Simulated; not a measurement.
# AlAsH4S: Born-Oppenheimer dynamics

Program: an electronic-structure code, Gaussian basis. Level of theory: PBE/6-31G*. These are calculated values, not measurements.

**1. The relaxed structure**

An earlier PBE0-D4/def2-TZVP relaxation fixed the geometry.

7 atoms, charge 0, spin multiplicity 1.

Atoms are counted from 1 here; the program's logs count them from 0.

Bond lengths: Al1–As2 2.465 Å, Al1–S3 2.427 Å, Al1–H4 1.582 Å, Al1–H5 1.583 Å, As2–S3 2.362 Å, As2–H6 1.524 Å, S3–H7 1.343 Å. Angles: As2–Al1–S3 57.7°, As2–Al1–H4 115.0°, As2–Al1–H5 118.2°, S3–Al1–H4 107.5°, S3–Al1–H5 108.8°, H4–Al1–H5 125.8°, Al1–As2–S3 60.3°, Al1–As2–H6 91.9°, S3–As2–H6 91.6°, Al1–S3–As2 61.9°, Al1–S3–H7 95.0°, As2–S3–H7 97.4°.

**2. Dynamics**

in.yaml reads:

```yaml
crystal:
  periodic: [false, false, false]
  atoms:
    - {symbol: Al, position_ang: [-0.851610, 0.180804, -0.692204]}
    - {symbol: As, position_ang: [-0.342813, -0.312031, 1.668537]}
    - {symbol: S, position_ang: [0.974180, -1.277365, -0.037603]}
    - {symbol: H, position_ang: [-1.978259, -0.724869, -1.335251]}
    - {symbol: H, position_ang: [-0.247604, 1.498935, -1.328294]}
    - {symbol: H, position_ang: [0.592605, 0.886916, 1.770678]}
    - {symbol: H, position_ang: [1.914599, -0.320491, -0.091563]}
basis:
  gaussian: {orbitals: "6-31G*"}
hamiltonian: {xc: {name: PBE}}
md: {timestep: 0.5 fs, n_steps: 30, ensemble: nve, temperature: 1000, initial_velocities: maxwell_boltzmann, seed: 30}
```

Launch:

```bash
$ dft run in.yaml --threads 2 --pin off --events-out ev --progress --plain --max-ram 4352MiB
```

What time and memory should one allow on 2 threads of Arm Neoverse N1, shared host?

About 76 s, with a peak of 0.37 GiB.
